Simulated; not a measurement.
# CuH2: a trial structure relaxed, part 2 of 3

Aim: relax CuH2 from this start, MoSi2 (C11b) type (I4/mmm, No. 139), and see where it ends.

DFT PBE, scalar-relativistic, plane waves, PAW. Earlier steps stand in the parts before.

## (4) Full relaxation (candidate A)

Input file input.yaml:

```yaml
crystal:
  lattice:
    - [-1.1863026604, 1.1863026604, 4.3549373683]
    - [1.1863026604, -1.1863026604, 4.3549373683]
    - [1.1863026604, 1.1863026604, -4.3549373683]
  atoms:
    - { symbol: Cu, position: [0.0, 0.0, 0.0] }
    - { symbol: H, position: [0.6129270842, 0.6129270842, 0.0] }
    - { symbol: H, position: [0.3870729158, 0.3870729158, 0.0] }
basis:
  ecutwfc: 420
kpoints:
  mp_grid: { grid: [26, 26, 26] }
hamiltonian:
  xc: pbe
scf:
  occupations: { method: gaussian, width: 0.1 }
output:
  forces: true
  stress: true
  eigenvalues: true
relax:
  adjacent_minimum: "off"
  f_tol: 0.01
  max_steps: 80
  cell: { stress_tol: 0.05 }
```

The run is started by

```console
$ dft run input.yaml --threads 1 --pin off --max-ram 2560MiB --backend cpu --events-out ev --progress --plain --runs-dir out
```

The program printed:

```text
Warning: RAYON_NUM_THREADS=1 ignored (pool sized by the plan → 1); use --threads N
basis.fft_grid_basis auto: the FFT boxes are laid along the combinations [[1, 0, 1], [0, 1, 1], [0, 0, 1]] of the cell's own vectors, 2.373, 2.373 and 4.667 Å long. The dense box has 16×16×32 points. Along the cell's own vectors, as sized, it would have 32×32×32, 4.00 times as many. Of the 16 symmetry operations that the crystal satisfies within crystal.symmetry.tolerance (time reversal apart; of a slab, those that keep its plane) the dense box along the cell's own vectors carries 16, and the one as laid loses 12 of those. basis.fft_grid_basis: typed keeps the cell's own vectors: state it where this run's energies or levels are differenced outside the engine with another run's, or held beside a run that keeps those vectors.
Engine: dft, aarch64-unknown-linux-gnu
Pseudopotentials: kind: paw
Pseudopotential: Cu, paw, valence charge 19, recommended cutoff 420 eV (normal), Cu.paw
Pseudopotential: H, paw, valence charge 1, recommended cutoff 420 eV (normal), H.paw
Functional definition: PBE
  parameter kappa = 0.804
  parameter beta = 0.06672455060314922
  exchange = pbe_x(kappa = kappa, mu = beta*pi^2/3)
  correlation = pbe_c(beta = beta)
Crystal: 3 atoms, lattice volume = 24.515 Å³
Basis set: ecut = 420 eV, 475 PW (Γ), FFT grids on a1+a3, a2+a3, a3, exchange–correlation on 32×32×64 points (8 copies of the dense FFT grid, shifted against one another)
Bands: 15, of which v1, the nominal top of the filled ones, is band 11 counted from 1 (10 counted from 0)
Symmetry: 16 space group operations
Space group: I4/mmm (ITA 139), of the structure as read, at distance tolerance 2.9e-5 Å
k-points: 1330 of 17576
Non-local potential: Cu, projectors of the file, l = 0: 3, l = 1: 2, l = 2: 3, l = 3: 1
Non-local potential: H, projectors of the file, l = 0: 2, l = 1: 1
PAW form: soft (Blöchl's): semilocal exchange-correlation on the pseudo side does not see the compensation charge
PAW one-centre angular grid: Cu, 590 points (default); XC on 64 Gauss nodes
PAW one-centre angular grid: H, 110 points (default); XC on 64 Gauss nodes
Initial density: superposition of atomic densities (neutral atoms: chi_scale 0, normalization atom), corrected by the library's trained network
Initial wavefunctions: pseudopotential atomic-orbital guess
Functional: x = pbe(κ = 0.804, μ = 0.2195149727645171), c = pbe(β = 0.06672455060314922)
SCF iter   1: F=—  HF=-6655.103473 eV  |F-HF|=—  |Δ(HF+E_count)|=         —  Δρ=7.40e-3  dr2=9.09e-3  ethr=1.77e-3  ⟨swp⟩=4.9  Hψ=89872  notcnv=0
preconditioner: auto → LDOS  [metal: Δε(μ)=0.012 eV  Ē_g=12.214 eV  σ=0.100 eV  W_gap=0.07  n_scr=2 (ndim 8)  ℏωp=27.0 eV  f_vac=0.167  D(μ)=0.54/eV (n_scr^D=2)  β→1.0]
SCF iter   2: F=—  HF=-6655.102506 eV  |F-HF|=—  |Δ(HF+E_count)|=   9.67e-4  Δρ=4.41e-3  dr2=2.59e-3  ethr=4.33e-5  ⟨swp⟩=2.0  Hψ=39664  notcnv=0
SCF iter   3: F=—  HF=-6655.103429 eV  |F-HF|=—  |Δ(HF+E_count)|=   9.23e-4  Δρ=6.86e-3  dr2=6.12e-3  ethr=1.23e-5  ⟨swp⟩=2.0  Hψ=36766  notcnv=0
SCF iter   4: F=—  HF=-6655.101771 eV  |F-HF|=—  |Δ(HF+E_count)|=   1.66e-3  Δρ=4.79e-4  dr2=5.24e-5  ethr=1.23e-5  ⟨swp⟩=2.6  Hψ=32582  notcnv=0
SCF iter   5: F=—  HF=-6655.101758 eV  |F-HF|=—  |Δ(HF+E_count)|=   1.22e-5  Δρ=1.58e-4  dr2=3.99e-6  ethr=2.50e-7  ⟨swp⟩=2.0  Hψ=28446  notcnv=0
SCF iter   6: F=—  HF=-6655.101758 eV  |F-HF|=—  |Δ(HF+E_count)|=   3.95e-7  Δρ=5.49e-5  dr2=4.15e-7  ethr=1.90e-8  ⟨swp⟩=1.4  Hψ=21639  notcnv=0
SCF iter   7: F=-6655.101758 eV  HF=-6655.101758 eV  |F-HF|=5.60e-9  |Δ(HF+E_count)|=   8.99e-8  Δρ=7.04e-6  dr2=7.10e-9  ethr=4.76e-10  ⟨swp⟩=5.5  Hψ=79750  notcnv=0
SCF 1 converged in 7 iterations: F = -6655.101758 eV  dr2 = 7.10e-9
relax step   1: F+E_penalty+E_count = -6655.10175798 eV  Δ(F+E_penalty+E_count) = +0.000e0 eV  max|allowed force component| = 7.202e-3 eV/Å  Δτ_max = 0.0000 Å  P = +0.020 GPa  Ω = 24.515 Å³  (7 SCF iters, dr2 threshold 1.00e-7 eV, accepted)
Crystal: 3 atoms, lattice volume = 24.888 Å³
Initial density: handed on by an earlier stage of this run
Initial wavefunctions: those handed on with the density
iter 1 solved again at ethr=1.45e-5 eV; its pass at ethr=3.10e-3 eV (dr2=3.05e-3 eV) is discarded
SCF iter   1: F=—  HF=-6655.103902 eV  |F-HF|=—  |Δ(HF+E_count)|=         —  Δρ=3.65e-3  dr2=3.04e-3  ethr=1.45e-5  ⟨swp⟩=1.0  Hψ=121316  notcnv=0
preconditioner: auto → LDOS  [metal: Δε(μ)=0.017 eV  Ē_g=12.180 eV  σ=0.100 eV  W_gap=0.10  n_scr=2 (ndim 8)  ℏωp=26.8 eV  f_vac=0.177  D(μ)=0.54/eV (n_scr^D=2)  β→1.0]
SCF iter   2: F=—  HF=-6655.103540 eV  |F-HF|=—  |Δ(HF+E_count)|=   3.62e-4  Δρ=2.89e-3  dr2=1.03e-3  ethr=1.45e-5  ⟨swp⟩=2.0  Hψ=26366  notcnv=0
SCF iter   3: F=—  HF=-6655.103327 eV  |F-HF|=—  |Δ(HF+E_count)|=   2.13e-4  Δρ=9.05e-4  dr2=1.34e-4  ethr=4.89e-6  ⟨swp⟩=2.3  Hψ=30042  notcnv=0
SCF iter   4: F=—  HF=-6655.103299 eV  |F-HF|=—  |Δ(HF+E_count)|=   2.77e-5  Δρ=1.45e-4  dr2=3.47e-6  ethr=6.38e-7  ⟨swp⟩=2.0  Hψ=25699  notcnv=0
SCF iter   5: F=-6655.103300 eV  HF=-6655.103300 eV  |F-HF|=8.24e-8  |Δ(HF+E_count)|=   6.20e-7  Δρ=3.59e-5  dr2=2.20e-7  ethr=1.43e-9  ⟨swp⟩=3.6  Hψ=84594  notcnv=0
the search or the solves at the SCF's close seem to have found levels that the self-consistency loop had missed (the run counts 1). By its estimate they hold under 1e-12 electrons; where the run keeps them, the occupations were computed again with them
SCF 2 converged in 5 iterations: F = -6655.103300 eV  dr2 = 2.20e-7
relax step   2: F+E_penalty+E_count = -6655.10329982 eV  Δ(F+E_penalty+E_count) = -1.542e-3 eV  max|allowed force component| = 1.853e-4 eV/Å  Δτ_max = 0.0166 Å  P = +0.106 GPa  Ω = 24.888 Å³  energy of the carried Pulay correction = -5.147e-4 eV  (5 SCF iters, dr2 threshold 3.00e-7 eV, accepted)
Crystal: 3 atoms, lattice volume = 25.756 Å³
Basis set: ecut = 420 eV, 483 PW (Γ), FFT grids on a1+a3, a2+a3, a3, exchange–correlation on 32×32×64 points (8 copies of the dense FFT grid, shifted against one another)
iter 1 solved again at ethr=7.43e-5 eV; its pass at ethr=3.10e-3 eV (dr2=1.56e-2 eV) is discarded
SCF iter   1: F=—  HF=-6655.107409 eV  |F-HF|=—  |Δ(HF+E_count)|=         —  Δρ=8.16e-3  dr2=1.56e-2  ethr=7.43e-5  ⟨swp⟩=1.4  Hψ=124033  notcnv=0
preconditioner: auto → LDOS  [metal: Δε(μ)=0.003 eV  Ē_g=12.135 eV  σ=0.100 eV  W_gap=0.02  n_scr=2 (ndim 8)  ℏωp=26.4 eV  f_vac=0.207  D(μ)=0.54/eV (n_scr^D=2)  β→1.0]
SCF iter   2: F=—  HF=-6655.105561 eV  |F-HF|=—  |Δ(HF+E_count)|=   1.85e-3  Δρ=6.59e-3  dr2=5.50e-3  ethr=7.43e-5  ⟨swp⟩=2.0  Hψ=32383  notcnv=0
SCF iter   3: F=—  HF=-6655.104404 eV  |F-HF|=—  |Δ(HF+E_count)|=   1.16e-3  Δρ=1.81e-3  dr2=5.85e-4  ethr=2.62e-5  ⟨swp⟩=2.1  Hψ=33201  notcnv=0
SCF iter   4: F=—  HF=-6655.104305 eV  |F-HF|=—  |Δ(HF+E_count)|=   9.82e-5  Δρ=3.09e-4  dr2=1.58e-5  ethr=2.79e-6  ⟨swp⟩=2.1  Hψ=28790  notcnv=0
SCF iter   5: F=—  HF=-6655.104306 eV  |F-HF|=—  |Δ(HF+E_count)|=   5.71e-7  Δρ=7.28e-5  dr2=9.33e-7  ethr=7.51e-8  ⟨swp⟩=2.0  Hψ=25013  notcnv=0
SCF iter   6: F=-6655.104306 eV  HF=-6655.104306 eV  |F-HF|=2.84e-8  |Δ(HF+E_count)|=   1.12e-7  Δρ=1.46e-5  dr2=3.39e-8  ethr=1.43e-9  ⟨swp⟩=5.3  Hψ=92108  notcnv=0
SCF 3 converged in 6 iterations: F = -6655.104306 eV  dr2 = 3.39e-8
relax step   3: F+E_penalty+E_count = -6655.10430606 eV  Δ(F+E_penalty+E_count) = -1.006e-3 eV  max|allowed force component| = 3.134e-3 eV/Å  Δτ_max = 0.0342 Å  P = +0.181 GPa  Ω = 25.756 Å³  energy of the carried Pulay correction = -1.678e-3 eV  (6 SCF iters, dr2 threshold 3.00e-7 eV, accepted)
[... from here on, the SCF cycles and remarks between the steps are left out ...]
relax step   4: F+E_penalty+E_count = -6655.10411814 eV  Δ(F+E_penalty+E_count) = +1.879e-4 eV  max|allowed force component| = 1.065e-3 eV/Å  Δτ_max = 0.0071 Å  P = +0.066 GPa  Ω = 25.971 Å³  energy of the carried Pulay correction = -1.965e-3 eV  (5 SCF iters, dr2 threshold 9.19e-8 eV, accepted)
relax step   5: F+E_penalty+E_count = -6655.10406651 eV  Δ(F+E_penalty+E_count) = +5.163e-5 eV  max|allowed force component| = 4.154e-5 eV/Å  Δτ_max = 0.0011 Å  P = +0.009 GPa  Ω = 26.013 Å³  energy of the carried Pulay correction = -2.022e-3 eV  (5 SCF iters, dr2 threshold 1.81e-8 eV, accepted)
relax step   6: F+E_penalty+E_count = -6655.10665086 eV  Δ(F+E_penalty+E_count) = -2.584e-3 eV  max|allowed force component| = 1.526e-4 eV/Å  Δτ_max = 0.0000 Å  P = +0.082 GPa  Ω = 26.013 Å³  stress off target by 1.79e-1 GPa  SCF on the basis re-selected at this cell (its energy is not comparable with the rows above)  (8 SCF iters)
relax step   7: F+E_penalty+E_count = -6655.10647486 eV  Δ(F+E_penalty+E_count) = +1.760e-4 eV  max|allowed force component| = 2.084e-3 eV/Å  Δτ_max = 0.0122 Å  P = +0.040 GPa  Ω = 26.348 Å³  energy of the carried Pulay correction = -4.488e-4 eV  (6 SCF iters, dr2 threshold 7.98e-8 eV, accepted)
relax step   8: F+E_penalty+E_count = -6655.10614464 eV  Δ(F+E_penalty+E_count) = +3.302e-4 eV  max|allowed force component| = 2.106e-3 eV/Å  Δτ_max = 0.0107 Å  P = -0.004 GPa  Ω = 26.679 Å³  energy of the carried Pulay correction = -8.838e-4 eV  (6 SCF iters, dr2 threshold 3.37e-8 eV, accepted)
relax step   9: F+E_penalty+E_count = -6655.10607249 eV  Δ(F+E_penalty+E_count) = +7.215e-5 eV  max|allowed force component| = 1.667e-3 eV/Å  Δτ_max = 0.0026 Å  P = +0.008 GPa  Ω = 26.736 Å³  energy of the carried Pulay correction = -9.580e-4 eV  (7 SCF iters, accepted)
relax step  10: F+E_penalty+E_count = -6655.10710985 eV  Δ(F+E_penalty+E_count) = -1.037e-3 eV  max|allowed force component| = 1.555e-3 eV/Å  Δτ_max = 0.0000 Å  P = +0.025 GPa  Ω = 26.736 Å³  stress off target by 5.81e-2 GPa  SCF on the basis re-selected at this cell (its energy is not comparable with the rows above)  (7 SCF iters)
relax step  11: F+E_penalty+E_count = -6655.10690861 eV  Δ(F+E_penalty+E_count) = +2.012e-4 eV  max|allowed force component| = 3.356e-4 eV/Å  Δτ_max = 0.0056 Å  P = +0.011 GPa  Ω = 26.908 Å³  energy of the carried Pulay correction = -2.282e-4 eV  (6 SCF iters, dr2 threshold 8.44e-9 eV, accepted)
relax step  12: F+E_penalty+E_count = -6655.10683106 eV  Δ(F+E_penalty+E_count) = +7.755e-5 eV  max|allowed force component| = 1.202e-4 eV/Å  Δτ_max = 0.0020 Å  P = +0.002 GPa  Ω = 26.968 Å³  energy of the carried Pulay correction = -3.077e-4 eV  (7 SCF iters, accepted)
iter 1 solved again at ethr=4.66e-9 eV; its pass at ethr=3.10e-3 eV (dr2=9.78e-7 eV) is discarded
SCF iter   1: F=—  HF=-6655.106641 eV  |F-HF|=—  |Δ(HF+E_count)|=         —  Δρ=2.48e-4  dr2=4.25e-7  ethr=4.66e-9  ⟨swp⟩=4.2  Hψ=159248  notcnv=0
preconditioner: auto → LDOS  [metal: Δε(μ)=0.003 eV  Ē_g=11.892 eV  σ=0.100 eV  W_gap=0.01  n_scr=2 (ndim 8)  ℏωp=25.8 eV  f_vac=0.240  D(μ)=0.53/eV (n_scr^D=2)  β→1.0]
SCF iter   2: F=—  HF=-6655.107144 eV  |F-HF|=—  |Δ(HF+E_count)|=   5.03e-4  Δρ=2.53e-5  dr2=9.95e-8  ethr=2.02e-9  ⟨swp⟩=2.0  Hψ=28571  notcnv=0
SCF iter   3: F=—  HF=-6655.107144 eV  |F-HF|=—  |Δ(HF+E_count)|=   9.73e-9  Δρ=3.69e-5  dr2=1.94e-7  ethr=4.74e-10  ⟨swp⟩=2.0  Hψ=33972  notcnv=0
SCF iter   4: F=—  HF=-6655.107144 eV  |F-HF|=—  |Δ(HF+E_count)|=   4.05e-8  Δρ=7.10e-6  dr2=7.65e-9  ethr=4.74e-10  ⟨swp⟩=2.0  Hψ=27242  notcnv=0
SCF iter   5: F=—  HF=-6655.107144 eV  |F-HF|=—  |Δ(HF+E_count)|=   1.12e-8  Δρ=6.21e-7  dr2=8.78e-11  ethr=3.64e-11  ⟨swp⟩=2.1  Hψ=27335  notcnv=0
SCF iter   6: F=-6655.107144 eV  HF=-6655.107144 eV  |F-HF|=6.37e-12  |Δ(HF+E_count)|=  2.45e-10  Δρ=1.76e-7  dr2=5.08e-12  ethr=1.00e-12  ⟨swp⟩=6.2  Hψ=88850  notcnv=0
SCF 13 converged in 6 iterations: F = -6655.107144 eV  dr2 = 5.08e-12
relax step  13: F+E_penalty+E_count = -6655.10714362 eV  Δ(F+E_penalty+E_count) = -3.126e-4 eV  max|allowed force component| = 7.679e-5 eV/Å  Δτ_max = 0.0000 Å  P = +0.004 GPa  Ω = 26.968 Å³  stress off target by 9.40e-3 GPa  SCF on the basis re-selected at this cell (its energy is not comparable with the rows above)  (6 SCF iters)
basis re-selected at this cell: Δ(F+E_penalty+E_count) = -3.126e-4 eV, ΔP = +0.002 GPa vs the last step (what re-selecting the basis moved, of the pressure what is left beyond the Pulay correction that the steps carried, after the strain that the cell walked since its last selection, with what the two solves' SCF thresholds leave and, on support functions, any second-order correction that the steps lacked; it is no measure of the basis error at this ecutwfc). This SCF's stress stands 9.40e-3 GPa from its target on what of the cell is left free (relax.cell.stress_tol is 5.00e-2 GPa) and its largest allowed force component is 7.68e-5 eV/Å (relax.f_tol is 1.00e-2 eV/Å): within both
SCF converged after 6 iterations
Free energy (F): -6655.107144 eV
Harris-Foulkes:  -6655.107144 eV  (|F-HF|=6.37e-12)
Internal energy: -6655.104496 eV  (E = F + TS)
E sigma→0 (E₀):  -6655.105820 eV
Entropy (-TS):   -0.002647 eV (-0.882 meV/atom)
Fermi energy:    7.079832 eV
--- Per-component energies (eV) ---
  E_band       = -563.701445
  E_kinetic    = 323.685076
  E_local      = -6498.772026  (includes V_loc(G=0)·N_el)
  E_nonlocal   = 394.212442
  E_hartree    = 2904.348943
  E_xc         = -106.155284
  E_vxc        = -137.064946  (∫ρ·V_xc dr)
  E_paw        = -1664.644230  (= ΣΔE_a)
  E_vpaw       = -454.457948  (= ΣTr[D̂ρ^β])
  E_aug_tail   = -0.001718  (compensation charges beyond the density's cutoff)
  E_ewald      = -2007.777699
  E_smearing   = -0.002647  (= −TS)
  E_closure    = 0.000000  (closes the sum)
  Σ components = -6655.107144   (vs F -6655.107144, Δ=0.00e0)
--- Forces (eV/Å), atoms counted from 1 ---
  atom   1  Cu    -0.00000000    -0.00000000     0.00000000
  atom   2  H      0.00000000    -0.00000000     0.00007679
  atom   3  H      0.00000000    -0.00000000    -0.00007679
  max |Σ_I F_I| component: 2.71e-20 eV/Å
--- Stress (GPa, compression-positive) ---
        0.001299       0.000000       0.000000
        0.000000       0.001299      -0.000000
        0.000000      -0.000000       0.009404
  P = ⅓ Tr σ = 0.0040 GPa (0.040 kbar)
--- Band table (eV; the first three rows and the last of 1330) ---
  k-point 0: bands = ["-106.6535", "-64.0126", "-64.0126", "-63.9227", "-4.1837", "1.6013", "1.6787", "2.5009", "3.9029", "3.9029", "4.2466", "10.2129", "20.6351", "23.2380", "24.1809"]
  k-point 1: bands = ["-106.6532", "-64.0145", "-64.0144", "-63.9223", "-4.1052", "1.5809", "1.7057", "2.5280", "3.8858", "3.9975", "4.2192", "10.2704", "20.0806", "22.8945", "23.5235"]
  k-point 2: bands = ["-106.6520", "-64.0200", "-64.0195", "-63.9212", "-3.8723", "1.5346", "1.7869", "2.6066", "3.8355", "4.1381", "4.2650", "10.4450", "18.9347", "21.9763", "22.1935"]
  k-point 1329: bands = ["-106.6536", "-64.0126", "-64.0126", "-63.9227", "-3.9721", "0.6007", "1.6782", "2.7797", "3.9040", "3.9040", "4.2466", "13.9681", "15.4892", "22.4043", "23.9410"]
--- Relaxed structure (10 steps of the walk, 10 accepted, 3 SCFs on fresh bases) ---
  F+E_penalty+E_count = -6655.10714362 eV   max|allowed force component| = 7.679e-5 eV/Å   (the final SCF, on the basis selected at the relaxed cell)
  cell:  # Å, volume = 26.9683 Å³
    - [-1.1850792200047047, 1.1850792200047047, 4.80063806936702]
    - [1.1850792200047047, -1.1850792200047047, 4.80063806936702]
    - [1.1850792200047047, 1.1850792200047047, -4.80063806936702]
  atoms:
    - { symbol: Cu, position: [1.659728687684488e-20, 1.659728687684488e-20, 8.283832702154432e-36] }
    - { symbol: H, position: [0.6023515494966166, 0.6023515494966166, 8.550504340518594e-35] }
    - { symbol: H, position: [0.39764845050338316, 0.39764845050338316, 2.0888512088460674e-35] }
```

It took 5.6 min on 1 thread of Arm Neoverse V2, shared host; peak memory 0.77 GiB.

Relaxation path:

| step | energy from step 1 (eV/cell) | largest force component (eV/Å) | pressure (GPa) | volume (Å³) |
| --- | --- | --- | --- | --- |
| 1 | 0.0000 | 0.0072 | 0.02 | 24.52 |
| 2 | -0.0015 | 0.0002 | 0.11 | 24.89 |
| 3 | -0.0025 | 0.0031 | 0.18 | 25.76 |
| 4 | -0.0024 | 0.0011 | 0.07 | 25.97 |
| 5 | -0.0023 | 0.0000 | 0.01 | 26.01 |
| 6 | -0.0049 | 0.0002 | 0.08 | 26.01 |
| 7 | -0.0047 | 0.0021 | 0.04 | 26.35 |
| 8 | -0.0044 | 0.0021 | 0.00 | 26.68 |
| 9 | -0.0043 | 0.0017 | 0.01 | 26.74 |
| 10 | -0.0054 | 0.0016 | 0.02 | 26.74 |
| 11 | -0.0052 | 0.0003 | 0.01 | 26.91 |
| 12 | -0.0051 | 0.0001 | 0.00 | 26.97 |
| 13 | -0.0054 | 0.0001 | 0.00 | 26.97 |

Step 1 is the start. Steps 6, 10, 13 each repeat the geometry before them on a plane-wave basis chosen anew, so the energy can jump there without any move.

Lengths and angles in the start's conventional setting:

|  | before | after | change |
| --- | --- | --- | --- |
| a (Å) | 2.373 | 2.370 | -0.1 % |
| b (Å) | 2.373 | 2.370 | -0.1 % |
| c (Å) | 8.710 | 9.601 | +10.2 % |
| volume (Å³/atom) | 8.17 | 8.99 | +10.0 % |
| shortest distance (Å) | 1.945 | 1.943 | -0.1 % |
| space group (0.01 Å) | I4/mmm | I4/mmm | same |

The end holds layers, chains or molecules that no bond joins, and this functional has no dispersion term, so the space between them comes out too large.

The run keeps the 16 symmetry operations of the start, so it could not have lowered the symmetry.

## (5) Variant: structure, xc revpbe, occupations.method cold, spin_polarized true, ecutwfc left out

Input file input.yaml:

```yaml
crystal:
  lattice:
    - [-1.18507922, 1.18507922, 4.8006380694]
    - [1.18507922, -1.18507922, 4.8006380694]
    - [1.18507922, 1.18507922, -4.8006380694]
  atoms:
    - { symbol: Cu, position: [0.0, 0.0, 0.0] }
    - { symbol: H, position: [0.6023515495, 0.6023515495, 0.0] }
    - { symbol: H, position: [0.3976484505, 0.3976484505, 0.0] }
kpoints:
  mp_grid: { grid: [26, 26, 26] }
hamiltonian:
  xc: revpbe
scf:
  occupations: { method: cold, width: 0.1 }
output:
  forces: true
  eigenvalues: true
  stress: true
magnetization:
  spin_polarized: true
```

The run is started by

```console
$ dft run input.yaml --threads 1 --pin off --max-ram 2560MiB --backend cpu --events-out ev --progress --plain --runs-dir out
```

The program printed (excerpt; [...] marks lines left out):

```text
Warning: RAYON_NUM_THREADS=1 ignored (pool sized by the plan → 1); use --threads N
[...]
[... 3 set-up lines as earlier in the session ...]
Functional definition: revPBE
[...]
Crystal: 3 atoms, lattice volume = 26.968 Å³
[...]
  atom   3  H     -0.00000000     0.00000000    -0.02539722
[...]
--- Stress (GPa, compression-positive) ---
        2.260203       0.000000       0.000000
        0.000000       2.260203       0.000000
       -0.000000       0.000000       1.154788
  P = ⅓ Tr σ = 1.8917 GPa (18.917 kbar)
--- Band table (eV; the first three rows and the last of 2660) ---
  k-point 0 ↑: bands = ["-106.6526", "-63.9545", "-63.9545", "-63.8697", "-4.0875", "1.6553", "1.7947", "2.6144", "4.0081", "4.0081", "4.3531", "10.4568", "20.7329", "23.3573", "24.3176"]
[...]
```

Wall time 51 s (1 thread of Arm Neoverse V2, shared host); peak memory 1 GiB.

| run | ending | energy change | pressure (GPa) | gap (eV) | force (eV/Å) | cycles | time |
| --- | --- | --- | --- | --- | --- | --- | --- |
| step 4 | converged | - | 0.0 | 0.00 | 0.00 | - | 5.6 min |
| variant | converged | not comparable | 1.9 | 0.00 | 0.03 | 12 | 51 s |

After a change of functional the difference of the totals has no physical meaning; the pressure goes from 0.0 to 1.9 GPa and the largest force goes from 0.00 to 0.03 eV/Å. The smearing and spin polarisation changed too.

[end of part 2 of 3]
